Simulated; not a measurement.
# Gd3SiO: one candidate of a structure search

The task: take a trial cell of Gd3SiO to zero force and stress.

Method: DFT PBE, scalar-relativistic, plane waves, PAW.

### 1 The structure to begin with

The structure is tetragonal, space group P4mm (No. 99). The conventional cell has a = 4.333 Å, b = 4.333 Å, c = 5.326 Å, α = 90.00°, β = 90.00°, γ = 90.00°. Gd (site symmetry 2mm) has 2 O at 2.26 Å and 2 Si at 2.72 Å in its first shell of neighbours. Gd (site symmetry 4mm) is surrounded by 1 O at 1.91 Å. Si (site symmetry 4mm) has 4 Gd at 2.72 Å in its first shell of neighbours. O (site symmetry 4mm) is surrounded by 5 Gd at 1.91 to 2.26 Å.

Coordinates:

```
Gd Si O
1.0
     4.33319    0.00000    0.00000
     0.00000    4.33319    0.00000
     0.00000    0.00000    5.32554
Gd Si O
3 1 1
Direct
  0.50000 0.00000 0.88060
  0.00000 0.50000 0.88060
  0.00000 0.00000 0.35800
  0.50000 0.50000 0.57080
  0.00000 0.00000 0.00000
```

A structure generator made this guess: species swapped into a database cell of VPbO3 (P4mm, No. 99), with O on the V sites, Si on the Pb sites and Gd on the O sites. The dimensions are guesses.

### 2 Probe: one point on a coarse mesh

input.yaml

```yaml
crystal:
  lattice:
    - [4.33319198, 0.0, 0.0]
    - [0.0, 4.33319198, 0.0]
    - [0.0, 0.0, 5.32553688]
  atoms:
    - { symbol: Gd, position: [0.5, 0.0, 0.88059998], spin: 7.0 }
    - { symbol: Gd, position: [0.0, 0.5, 0.88059998], spin: 7.0 }
    - { symbol: Gd, position: [0.0, 0.0, 0.35800001], spin: 7.0 }
    - { symbol: Si, position: [0.5, 0.5, 0.57080001] }
    - { symbol: O, position: [0.0, 0.0, 0.0] }
basis:
  ecutwfc: 420
kpoints:
  mp_grid: { grid: [4, 4, 4] }
hamiltonian:
  xc: pbe
scf:
  occupations: { method: gaussian, width: 0.1 }
  lower_state_search: "off"
output:
  forces: true
  stress: true
  eigenvalues: true
  populations: true
magnetization:
  spin_polarized: true
```

Launch:

```
> dft run input.yaml --threads 1 --pin off --max-ram 2560MiB --backend cpu --events-out ev --progress --plain --runs-dir out
```

What it wrote, cut to the lines that bear on the results:

```text
Warning: RAYON_NUM_THREADS=1 ignored (pool sized by the plan → 1); use --threads N
Gd: projections on atomic orbitals take those of the free atom [Kr 4d10] 4f7 5s2 5p6 5d1 6s2, of charge +0.00 (hamiltonian.pseudopotentials.projection_atoms); the dataset's partial waves leave at most 2.5e-4 of an orbital's norm unspanned inside its sphere
[...]
Pseudopotentials: kind: paw
Pseudopotential: Gd, paw, valence charge 18, recommended cutoff 420 eV (normal), Gd.paw
Pseudopotential: Si, paw, valence charge 4, recommended cutoff 420 eV (normal), Si.paw
Pseudopotential: O, paw, valence charge 6, recommended cutoff 420 eV (normal), O.paw
Functional definition: PBE
[...]
Crystal: 5 atoms, lattice volume = 99.995 Å³
Basis set: ecut = 420 eV, 1945 PW (Γ), exchange–correlation on 60×60×72 points (8 copies of the dense FFT grid, shifted against one another)
Bands: 51, of which v1, the nominal top of the filled ones, is band 32 counted from 1 (31 counted from 0)
Symmetry: 8 space group operations
Space group: P4mm (ITA 99), of the structure as read, at distance tolerance 4.6e-5 Å
Magnetic group: BNS 99.163 (UNI 823), of the structure as read, at distance tolerance 4.6e-5 Å
k-points: 18 of 64 (time reversal used)
[...]
Starting moments: Σ|m| = 21 μB on 3 of 5 sites
[...]
SCF converged after 19 iterations
Magnetization: 22.8737 μB (43.4369 up, 20.5631 down)
Absolute magnetization: 23.0637 μB (∫|ρ↑−ρ↓|, with the PAW one-centre terms)
Spin contamination: 0.0499 ħ² per cell (⟨S²⟩ above its minimum at these occupations)
Per-site moments (μB) at R_I (Å): [(6.919950061856209, 0.9314162161645966), (6.91995006185621, 0.9314162161645966), (6.565914623227564, 0.7864486807218395), (-0.05570091286514601, 1.1233449033743554), (0.0008433979649519099, 0.7864486807218395)]
Free energy (F): -29201.536003 eV
[...]
E sigma→0 (E₀):  -29201.520511 eV
Entropy (-TS):   -0.030984 eV (-6.197 meV/atom)
Fermi energy:    14.674697 eV
[...]
--- Forces (eV/Å), atoms counted from 1 ---
  atom   1  Gd     0.00000000     0.00000000     0.08904564
  atom   2  Gd    -0.00000000     0.00000000     0.08904564
  atom   3  Gd     0.00000000     0.00000000     6.35760048
  atom   4  Si    -0.00000000     0.00000000    -2.65205511
  atom   5  O     -0.00000000     0.00000000    -3.88364219
[...]
--- Stress (GPa, compression-positive) ---
       20.013235       0.000000       0.000000
        0.000000      20.013235       0.000000
        0.000000       0.000000      31.257277
  P = ⅓ Tr σ = 23.7612 GPa (237.612 kbar)
--- Band table (eV; the first three rows and the last of 36) ---
[...]
--- Löwdin populations: 5 sites ---
  site symbol       q [e]    m [muB]
     0     Gd     17.8888     7.7344
     1     Gd     17.8888     7.7344
     2     Gd     17.5664     7.4838
     3     Si      4.1834    -0.1354
     4      O      6.3430     0.0175
  spilling = 0.002022 (of n_electrons = 64.000000)
```

Run time: 91 s. Hardware: 1 thread of AMD EPYC (Zen 3), shared host; peak memory 0.44 GiB.

Per atom:

```csv
atom,moment in the atom's sphere (μB),Löwdin electrons
Gd1,6.92,17.89
Gd2,6.92,17.89
Gd3,6.57,17.57
Si4,-0.06,4.18
O5,0.00,6.34
```

The probe gives pressure 23.8 GPa, largest force 6.36 eV/Å, gap on this mesh none (metal). A guess like this is first relaxed loosely on the coarse mesh.

### 3 Rough relaxation on the coarse mesh

input.yaml: that of step 2 with these lines changed.

```diff
@@ -27 +27,6 @@
   spin_polarized: true
+relax:
+  adjacent_minimum: "off"
+  f_tol: 0.04
+  max_steps: 70
+  cell: { stress_tol: 0.4 }
```

Launch:

```
> dft run input.yaml --threads 1 --pin off --max-ram 2560MiB --backend cpu --events-out ev --progress --plain --runs-dir out
```

What it wrote:

```text
Warning: RAYON_NUM_THREADS=1 ignored (pool sized by the plan → 1); use --threads N
Gd: projections on atomic orbitals take those of the free atom [Kr 4d10] 4f7 5s2 5p6 5d1 6s2, of charge +0.00 (hamiltonian.pseudopotentials.projection_atoms); the dataset's partial waves leave at most 2.5e-4 of an orbital's norm unspanned inside its sphere
Engine: dft, x86_64-unknown-linux-gnu
Pseudopotentials: kind: paw
Pseudopotential: Gd, paw, valence charge 18, recommended cutoff 420 eV (normal), Gd.paw
Pseudopotential: Si, paw, valence charge 4, recommended cutoff 420 eV (normal), Si.paw
Pseudopotential: O, paw, valence charge 6, recommended cutoff 420 eV (normal), O.paw
Functional definition: PBE
  parameter kappa = 0.804
  parameter beta = 0.06672455060314922
  exchange = pbe_x(kappa = kappa, mu = beta*pi^2/3)
  correlation = pbe_c(beta = beta)
Crystal: 5 atoms, lattice volume = 99.995 Å³
Basis set: ecut = 420 eV, 1945 PW (Γ), exchange–correlation on 60×60×72 points (8 copies of the dense FFT grid, shifted against one another)
Bands: 51, of which v1, the nominal top of the filled ones, is band 32 counted from 1 (31 counted from 0)
Symmetry: 8 space group operations
Space group: P4mm (ITA 99), of the structure as read, at distance tolerance 4.6e-5 Å
Magnetic group: BNS 99.163 (UNI 823), of the structure as read, at distance tolerance 4.6e-5 Å
k-points: 18 of 64 (time reversal used)
Non-local potential: Gd, projectors of the file, l = 0: 3, l = 1: 2, l = 2: 2, l = 3: 3
Non-local potential: Si, projectors of the file, l = 0: 2, l = 1: 2, l = 2: 2
Non-local potential: O, projectors of the file, l = 0: 2, l = 1: 2, l = 2: 1
PAW form: soft (Blöchl's): semilocal exchange-correlation on the pseudo side does not see the compensation charge
PAW one-centre angular grid: Gd, 590 points (default); XC on 64 Gauss nodes
PAW one-centre angular grid: Si, 110 points (default); XC on 64 Gauss nodes
PAW one-centre angular grid: O, 110 points (default); XC on 64 Gauss nodes
Initial density: superposition of atomic densities (chi_scale 0.1, normalization cell, long waves kept (reshape's long-wave potential 0.04 eV rms))
Starting moments: Σ|m| = 21 μB on 3 of 5 sites
Initial wavefunctions: pseudopotential atomic-orbital guess
Functional: x = pbe(κ = 0.804, μ = 0.2195149727645171), c = pbe(β = 0.06672455060314922)
SCF iter   1: F=—  HF=-29197.050740 eV  |F-HF|=—  |Δ(HF+E_count)|=         —  Δρ=2.77e-1 (↑2.29e-1 ↓2.77e-1)  dr2=1.89e1  dr2_m=5.68e1  M=22.992 μB ∫|m|=23.249 μB  β_m=1.00  ethr=3.10e-3  ⟨swp⟩=6.9  Hψ=7565  notcnv=0  defer=1
preconditioner: auto → Kerker (q_TF=auto, 2.533 Å⁻¹)  [metal: Δε(μ)=0.011 eV  Ē_g=10.855 eV  σ=0.100 eV  W_gap=0.06  n_scr=28 (ndim 8)  ℏωp=28.3 eV  f_vac=0.000  D(μ)=7.36/eV (n_scr^D=82)]
spin=Collinear: Kerker preconditioning applied to the charge; magnetization (m = ρ↑ − ρ↓) channel mixes plain (no charge-response kernel on spin).
SCF iter   2: F=—  HF=-29184.789850 eV  |F-HF|=—  |Δ(HF+E_count)|=    1.23e1  Δρ=3.04e-2 (↑2.48e-2 ↓3.04e-2)  dr2=7.12e0  dr2_m=1.72e-1  M=21.487 μB ∫|m|=21.777 μB  β_m=0.30  ethr=3.10e-3  ⟨swp⟩=3.0  Hψ=4314  notcnv=0  defer=125
SCF iter   3: F=—  HF=-29193.778927 eV  |F-HF|=—  |Δ(HF+E_count)|=    8.99e0  Δρ=4.07e-2 (↑1.57e-2 ↓4.07e-2)  dr2=3.92e0  dr2_m=3.52e-1  M=22.711 μB ∫|m|=22.930 μB  β_m=1.00  ethr=3.10e-3  ⟨swp⟩=3.5  Hψ=4337  notcnv=0  defer=133
SCF iter   4: F=—  HF=-29196.785343 eV  |F-HF|=—  |Δ(HF+E_count)|=    3.01e0  Δρ=1.41e-2 (↑1.35e-2 ↓1.41e-2)  dr2=1.37e0  dr2_m=3.15e-3  M=22.589 μB ∫|m|=22.791 μB  β_m=1.00  ethr=3.10e-3  ⟨swp⟩=3.4  Hψ=3642  notcnv=0  defer=132
SCF iter   5: F=—  HF=-29199.065582 eV  |F-HF|=—  |Δ(HF+E_count)|=    2.28e0  Δρ=2.23e-2 (↑5.24e-3 ↓2.23e-2)  dr2=6.95e-1  dr2_m=1.06e-1  M=22.218 μB ∫|m|=22.406 μB  β_m=0.30  ethr=2.15e-3  ⟨swp⟩=3.0  Hψ=3661  notcnv=0  defer=134
SCF iter   6: F=—  HF=-29200.340025 eV  |F-HF|=—  |Δ(HF+E_count)|=    1.27e0  Δρ=7.09e-3 (↑7.09e-3 ↓6.30e-3)  dr2=7.56e-2  dr2_m=2.58e-2  M=22.482 μB ∫|m|=22.662 μB  β_m=1.00  ethr=1.09e-3  ⟨swp⟩=2.5  Hψ=3159  notcnv=0  defer=135
SCF iter   7: F=—  HF=-29200.938342 eV  |F-HF|=—  |Δ(HF+E_count)|=   5.98e-1  Δρ=6.16e-3 (↑3.36e-3 ↓6.16e-3)  dr2=8.19e-2  dr2_m=5.41e-3  M=22.667 μB ∫|m|=22.844 μB  β_m=1.00  ethr=1.18e-4  ⟨swp⟩=2.5  Hψ=3805  notcnv=0  defer=135
SCF iter   8: F=—  HF=-29201.205942 eV  |F-HF|=—  |Δ(HF+E_count)|=   2.68e-1  Δρ=3.00e-3 (↑3.00e-3 ↓2.68e-3)  dr2=3.35e-2  dr2_m=2.95e-4  M=22.725 μB ∫|m|=22.905 μB  β_m=0.30  ethr=1.18e-4  ⟨swp⟩=2.1  Hψ=2867  notcnv=0  defer=134
SCF iter   9: F=—  HF=-29201.366591 eV  |F-HF|=—  |Δ(HF+E_count)|=   1.61e-1  Δρ=2.07e-3 (↑1.02e-3 ↓2.07e-3)  dr2=3.42e-3  dr2_m=1.39e-3  M=22.633 μB ∫|m|=22.814 μB  β_m=0.30  ethr=5.24e-5  ⟨swp⟩=2.3  Hψ=3145  notcnv=0  defer=134
Mixer restart at iter 9: flushing history
spin-set hold released at iteration 9 (site moments contracting): the magnetisation degrees of freedom join the quasi-Newton model from the next iteration; the mixer history was flushed
SCF iter  10: F=—  HF=-29201.449065 eV  |F-HF|=—  |Δ(HF+E_count)|=   8.25e-2  Δρ=1.06e-3 (↑1.06e-3 ↓6.32e-4)  dr2=2.29e-3  dr2_m=2.17e-4  M=22.699 μB ∫|m|=22.879 μB  β_m=0.65  ethr=5.35e-6  ⟨swp⟩=2.0  Hψ=3503  notcnv=0  defer=134
SCF iter  11: F=—  HF=-29201.560898 eV  |F-HF|=—  |Δ(HF+E_count)|=   1.12e-1  Δρ=8.85e-3 (↑2.43e-3 ↓8.85e-3)  dr2=1.22e-1  dr2_m=1.13e-2  M=22.621 μB ∫|m|=22.803 μB  β_m=0.46  ethr=3.58e-6  ⟨swp⟩=3.3  Hψ=4316  notcnv=0  defer=134
SCF iter  12: F=—  HF=-29201.535928 eV  |F-HF|=—  |Δ(HF+E_count)|=   2.50e-2  Δρ=1.18e-3 (↑4.86e-4 ↓1.18e-3)  dr2=2.24e-3  dr2_m=2.99e-4  M=22.781 μB ∫|m|=22.962 μB  β_m=0.46  ethr=3.58e-6  ⟨swp⟩=3.0  Hψ=4423  notcnv=0  defer=134
SCF iter  13: F=—  HF=-29201.535604 eV  |F-HF|=—  |Δ(HF+E_count)|=   3.24e-4  Δρ=7.41e-4 (↑4.46e-4 ↓7.41e-4)  dr2=8.18e-4  dr2_m=1.55e-4  M=22.799 μB ∫|m|=22.980 μB  β_m=0.56  ethr=3.50e-6  ⟨swp⟩=1.8  Hψ=2297  notcnv=0  defer=134
SCF iter  14: F=—  HF=-29201.535645 eV  |F-HF|=—  |Δ(HF+E_count)|=   4.08e-5  Δρ=2.62e-4 (↑2.42e-4 ↓2.62e-4)  dr2=1.18e-4  dr2_m=3.69e-5  M=22.816 μB ∫|m|=22.999 μB  β_m=0.78  ethr=1.28e-6  ⟨swp⟩=2.8  Hψ=2855  notcnv=0  defer=134
SCF iter  15: F=—  HF=-29201.535754 eV  |F-HF|=—  |Δ(HF+E_count)|=   1.09e-4  Δρ=1.37e-4 (↑1.37e-4 ↓1.26e-4)  dr2=3.42e-5  dr2_m=1.08e-5  M=22.835 μB ∫|m|=23.020 μB  β_m=0.89  ethr=1.84e-7  ⟨swp⟩=2.0  Hψ=2871  notcnv=0  defer=134
SCF iter  16: F=—  HF=-29201.535988 eV  |F-HF|=—  |Δ(HF+E_count)|=   2.34e-4  Δρ=6.63e-5 (↑6.03e-5 ↓6.63e-5)  dr2=5.20e-6  dr2_m=2.29e-6  M=22.858 μB ∫|m|=23.045 μB  β_m=0.94  ethr=5.35e-8  ⟨swp⟩=2.1  Hψ=2918  notcnv=0  defer=134
SCF iter  17: F=—  HF=-29201.536002 eV  |F-HF|=—  |Δ(HF+E_count)|=   1.35e-5  Δρ=5.04e-5 (↑3.34e-5 ↓5.04e-5)  dr2=4.26e-6  dr2_m=4.32e-7  M=22.869 μB ∫|m|=23.057 μB  β_m=0.95  ethr=8.13e-9  ⟨swp⟩=2.7  Hψ=2968  notcnv=0  defer=134
SCF iter  18: F=—  HF=-29201.536003 eV  |F-HF|=—  |Δ(HF+E_count)|=   9.83e-7  Δρ=1.75e-5 (↑1.47e-5 ↓1.75e-5)  dr2=5.65e-7  dr2_m=4.91e-8  M=22.873 μB ∫|m|=23.062 μB  β_m=0.97  ethr=6.66e-9  ⟨swp⟩=2.1  Hψ=2819  notcnv=0  defer=134
SCF iter  19: F=-29201.536003 eV  HF=-29201.536003 eV  |F-HF|=5.83e-9  |Δ(HF+E_count)|=   2.64e-8  Δρ=6.43e-6 (↑2.96e-6 ↓6.43e-6)  dr2=4.53e-8  dr2_m=1.23e-8  M=22.874 μB ∫|m|=23.063 μB  ethr=1.56e-10  ⟨swp⟩=13.3  Hψ=10061  notcnv=0
SCF 1 converged in 19 iterations: F = -29201.536003 eV  dr2 = 4.53e-8
relax step   1: F+E_penalty+E_count = -29201.53600270 eV  Δ(F+E_penalty+E_count) = +0.000e0 eV  max|allowed force component| = 6.358e0 eV/Å  Δτ_max = 0.0000 Å  P = +23.761 GPa  Ω = 99.995 Å³  (19 SCF iters, dr2 threshold 1.00e-7 eV, accepted)
[... from here on, the SCF cycles and remarks between the steps are left out ...]
relax step   2: F+E_penalty+E_count = -29203.29575131 eV  Δ(F+E_penalty+E_count) = -1.760e0 eV  max|allowed force component| = 1.631e0 eV/Å  Δτ_max = 0.1961 Å  P = +4.042 GPa  Ω = 112.920 Å³  energy of the carried Pulay correction = -1.161e-2 eV  (15 SCF iters, dr2 threshold 5.00e-7 eV, accepted)
relax step   3: F+E_penalty+E_count = -29203.41139462 eV  Δ(F+E_penalty+E_count) = -1.156e-1 eV  max|allowed force component| = 7.449e-1 eV/Å  Δτ_max = 0.0461 Å  P = +0.960 GPa  Ω = 116.140 Å³  energy of the carried Pulay correction = -1.428e-2 eV  (11 SCF iters, dr2 threshold 5.00e-7 eV, accepted)
relax step   4: F+E_penalty+E_count = -29203.44583767 eV  Δ(F+E_penalty+E_count) = -3.444e-2 eV  max|allowed force component| = 1.025e-1 eV/Å  Δτ_max = 0.0457 Å  P = -0.287 GPa  Ω = 116.785 Å³  energy of the carried Pulay correction = -1.481e-2 eV  (13 SCF iters, dr2 threshold 5.00e-7 eV, accepted)
relax step   5: F+E_penalty+E_count = -29203.45535980 eV  Δ(F+E_penalty+E_count) = -9.522e-3 eV  max|allowed force component| = 1.514e-1 eV/Å  Δτ_max = 0.0301 Å  P = +0.045 GPa  Ω = 115.311 Å³  energy of the carried Pulay correction = -1.360e-2 eV  (11 SCF iters, dr2 threshold 5.00e-7 eV, accepted)
relax step   6: F+E_penalty+E_count = -29203.50445705 eV  Δ(F+E_penalty+E_count) = -4.910e-2 eV  max|allowed force component| = 5.189e-1 eV/Å  Δτ_max = 0.0826 Å  P = -1.062 GPa  Ω = 115.483 Å³  energy of the carried Pulay correction = -1.374e-2 eV  (15 SCF iters, dr2 threshold 5.00e-7 eV, accepted)
relax step   7: F+E_penalty+E_count = -29203.68106599 eV  Δ(F+E_penalty+E_count) = -1.766e-1 eV  max|allowed force component| = 5.397e-1 eV/Å  Δτ_max = 0.1095 Å  P = -0.275 GPa  Ω = 110.871 Å³  energy of the carried Pulay correction = -9.861e-3 eV  (15 SCF iters, dr2 threshold 5.00e-7 eV, accepted)
relax step   8: F+E_penalty+E_count = -29203.90704239 eV  Δ(F+E_penalty+E_count) = -2.260e-1 eV  max|allowed force component| = 6.583e-1 eV/Å  Δτ_max = 0.1951 Å  P = -2.101 GPa  Ω = 110.043 Å³  energy of the carried Pulay correction = -9.146e-3 eV  (15 SCF iters, dr2 threshold 5.00e-7 eV, accepted)
relax step   9: F+E_penalty+E_count = -29204.05412270 eV  Δ(F+E_penalty+E_count) = -1.471e-1 eV  max|allowed force component| = 1.806e-1 eV/Å  Δτ_max = 0.2000 Å  P = +0.138 GPa  Ω = 105.290 Å³  energy of the carried Pulay correction = -4.931e-3 eV  (12 SCF iters, dr2 threshold 5.00e-7 eV, accepted)
relax step  10: F+E_penalty+E_count = -29204.07036922 eV  Δ(F+E_penalty+E_count) = -1.625e-2 eV  max|allowed force component| = 1.021e-2 eV/Å  Δτ_max = 0.1124 Å  P = +0.002 GPa  Ω = 105.135 Å³  energy of the carried Pulay correction = -4.790e-3 eV  (14 SCF iters, dr2 threshold 5.00e-7 eV, accepted)
relax step  11: F+E_penalty+E_count = -29204.10505182 eV  Δ(F+E_penalty+E_count) = -3.468e-2 eV  max|allowed force component| = 1.019e-2 eV/Å  Δτ_max = 0.0000 Å  P = +0.465 GPa  Ω = 105.135 Å³  stress off target by 7.26e-1 GPa  SCF on the basis re-selected at this cell (its energy is not comparable with the rows above)  (8 SCF iters)
relax step  12: F+E_penalty+E_count = -29204.10678151 eV  Δ(F+E_penalty+E_count) = -1.730e-3 eV  max|allowed force component| = 1.535e-3 eV/Å  Δτ_max = 0.0074 Å  P = +0.106 GPa  Ω = 105.580 Å³  energy of the carried Pulay correction = -3.876e-4 eV  (7 SCF iters, dr2 threshold 5.00e-7 eV, accepted)
relax step  13: F+E_penalty+E_count = -29204.10711083 eV  Δ(F+E_penalty+E_count) = -3.293e-4 eV  max|allowed force component| = 1.035e-3 eV/Å  Δτ_max = 0.0000 Å  P = +0.108 GPa  Ω = 105.580 Å³  stress off target by 1.49e-1 GPa  SCF on the basis re-selected at this cell (its energy is not comparable with the rows above)  (5 SCF iters)
basis re-selected at this cell: Δ(F+E_penalty+E_count) = -3.293e-4 eV, ΔP = +0.001 GPa vs the last step (what re-selecting the basis moved, of the pressure what is left beyond the Pulay correction that the steps carried, after the strain that the cell walked since its last selection, with what the two solves' SCF thresholds leave and, on support functions, any second-order correction that the steps lacked; it is no measure of the basis error at this ecutwfc). This SCF's stress stands 1.49e-1 GPa from its target on what of the cell is left free (relax.cell.stress_tol is 4.00e-1 GPa) and its largest allowed force component is 1.04e-3 eV/Å (relax.f_tol is 4.00e-2 eV/Å): within both
SCF converged after 5 iterations
Magnetization: 20.9147 μB (42.4573 up, 21.5427 down)
Absolute magnetization: 21.2018 μB (∫|ρ↑−ρ↓|, with the PAW one-centre terms)
Spin contamination: 0.1348 ħ² per cell (⟨S²⟩ above its minimum at these occupations)
Per-site moments (μB) at R_I (Å): [(6.7499919511079955, 0.9744230487749194), (6.749991951108, 0.9744230487749194), (6.751077698263039, 0.975590546247974), (-0.11734145998142934, 1.3780422922417248), (-0.012441603789615433, 0.9744230487749194)]
Free energy (F): -29204.107111 eV
Harris-Foulkes:  -29204.107111 eV  (|F-HF|=5.14e-8)
Internal energy: -29204.078978 eV  (E = F + TS)
E sigma→0 (E₀):  -29204.093044 eV
Entropy (-TS):   -0.028133 eV (-5.627 meV/atom)
Fermi energy:    14.116882 eV
--- Per-component energies (eV) ---
  E_band       = 50.618804
  E_kinetic    = 1427.819512
  E_local      = -7010.884472  (includes V_loc(G=0)·N_el)
  E_nonlocal   = 949.290831
  E_hartree    = 2970.555855
  E_xc         = -830.190503
  E_vxc        = -902.053425  (∫ρ·V_xc dr)
  E_paw        = -20023.060561  (= ΣΔE_a)
  E_vpaw       = -354.666559  (= ΣTr[D̂ρ^β])
  E_aug_tail   = 0.002441  (compensation charges beyond the density's cutoff)
  E_ewald      = -6687.612079
  E_smearing   = -0.028133  (= −TS)
  E_closure    = 0.000000  (closes the sum)
  Σ components = -29204.107111   (vs F -29204.107111, Δ=0.00e0)
--- Forces (eV/Å), atoms counted from 1 ---
  atom   1  Gd    -0.00000000     0.00000000     0.00063240
  atom   2  Gd    -0.00000000     0.00000000     0.00063240
  atom   3  Gd     0.00000000    -0.00000000    -0.00103648
  atom   4  Si     0.00000000     0.00000000    -0.00054922
  atom   5  O      0.00000000     0.00000000     0.00031592
  max |Σ_I F_I| component: 4.99e-6 eV/Å
--- Stress (GPa, compression-positive) ---
        0.148897       0.000000       0.000000
        0.000000       0.148897       0.000000
        0.000000       0.000000       0.024777
  P = ⅓ Tr σ = 0.1075 GPa (1.075 kbar)
--- Band table (eV; the first three rows and the last of 36) ---
  k-point 0 ↑: bands = ["-31.1554", "-30.9809", "-30.9792", "-9.1826", "-9.1825", "-9.1825", "-8.4459", "-8.4459", "-8.4449", "-8.1934", "-8.1931", "-8.1931", "-6.4481", "5.9171", "8.4083", "8.4126", "8.4126", "9.5245", "9.5417", "9.5417", "9.5420", "9.5549", "9.5554", "9.5554", "9.6357", "9.6357", "9.6360", "9.6663", "9.6663", "9.6671", "9.7107", "9.7110", "9.7110", "9.7321", "9.7336", "10.4089", "10.4151", "10.4151", "12.2031", "12.2073", "12.4372", "12.4372", "12.4393", "13.7988", "13.8062", "13.8062", "15.1427", "16.6178", "16.6253", "16.6253", "17.5931"]
[... 3 lines left out ...]
--- Relaxed structure (11 steps of the walk, 11 accepted, 2 SCFs on fresh bases) ---
  F+E_penalty+E_count = -29204.10711083 eV   max|allowed force component| = 1.035e-3 eV/Å   (the final SCF, on the basis selected at the relaxed cell)
  cell:  # Å, volume = 105.5799 Å³
    - [4.724475361027199, 0.0, -3.173462519416141e-32]
    - [0.0, 4.724475361027199, 0.0]
    - [-3.900217613817418e-32, 0.0, 4.730140882208102]
  atoms:
    - { symbol: Gd, position: [0.5, 0.0, 0.9379515886879728] }
    - { symbol: Gd, position: [1.0646480612512755e-32, 0.5, 0.9379515886879728] }
    - { symbol: Gd, position: [-1.2043195754184573e-32, 0.0, 0.43800547058850775] }
    - { symbol: Si, position: [0.5, 0.5, 0.43808637944426826] }
    - { symbol: O, position: [1.2099308812779981e-32, 0.0, -0.06199504740872162] }
--- Löwdin populations: 5 sites ---
  site symbol       q [e]    m [muB]
     0     Gd     17.6714     7.0310
     1     Gd     17.6714     7.0310
     2     Gd     17.6712     7.0314
     3     Si      4.3896    -0.1656
     4      O      6.4771    -0.0043
  spilling = 0.001864 (of n_electrons = 64.000000)
```

Wall time 14 min (1 thread of AMD EPYC (Zen 3), shared host); peak memory 0.48 GiB.

Step by step:

| step | energy from step 1 (eV/cell) | largest force component (eV/Å) | pressure (GPa) | volume (Å³) |
| --- | --- | --- | --- | --- |
| 1 | 0.0000 | 6.3576 | 23.76 | 100.00 |
| 2 | -1.7597 | 1.6308 | 4.04 | 112.92 |
| 3 | -1.8754 | 0.7449 | 0.96 | 116.14 |
| 4 | -1.9098 | 0.1025 | -0.29 | 116.78 |
| 5 | -1.9194 | 0.1514 | 0.04 | 115.31 |
| 6 | -1.9685 | 0.5189 | -1.06 | 115.48 |
| 7 | -2.1451 | 0.5397 | -0.27 | 110.87 |
| 8 | -2.3710 | 0.6583 | -2.10 | 110.04 |
| 9 | -2.5181 | 0.1806 | 0.14 | 105.29 |
| 10 | -2.5344 | 0.0102 | 0.00 | 105.14 |
| 11 | -2.5690 | 0.0102 | 0.47 | 105.14 |
| 12 | -2.5708 | 0.0015 | 0.11 | 105.58 |
| 13 | -2.5711 | 0.0010 | 0.11 | 105.58 |

Step 1 is the start. Steps 11, 13 each repeat the geometry before them on a plane-wave basis chosen anew, so the energy can jump there without any move.

|  | before | after | change |
| --- | --- | --- | --- |
| a (Å) | 4.333 | 4.724 | +9.0 % |
| b (Å) | 4.333 | 4.724 | +9.0 % |
| c (Å) | 5.326 | 4.730 | -11.2 % |
| volume (Å³/atom) | 20.00 | 21.12 | +5.6 % |
| shortest distance (Å) | 1.907 | 2.362 | +23.9 % |
| space group (0.01 Å) | P4mm | Pm-3m | changed |

Forces and stress were held to the start's 8 operations: a distortion of lower symmetry was not tested.

By site:

```
atom  moment in the atom's sphere (μB)  Löwdin electrons
 Gd1                              6.75             17.67
 Gd2                              6.75             17.67
 Gd3                              6.75             17.67
 Si4                             -0.12              4.39
  O5                             -0.01              6.48
```

[end of part 1 of 2]
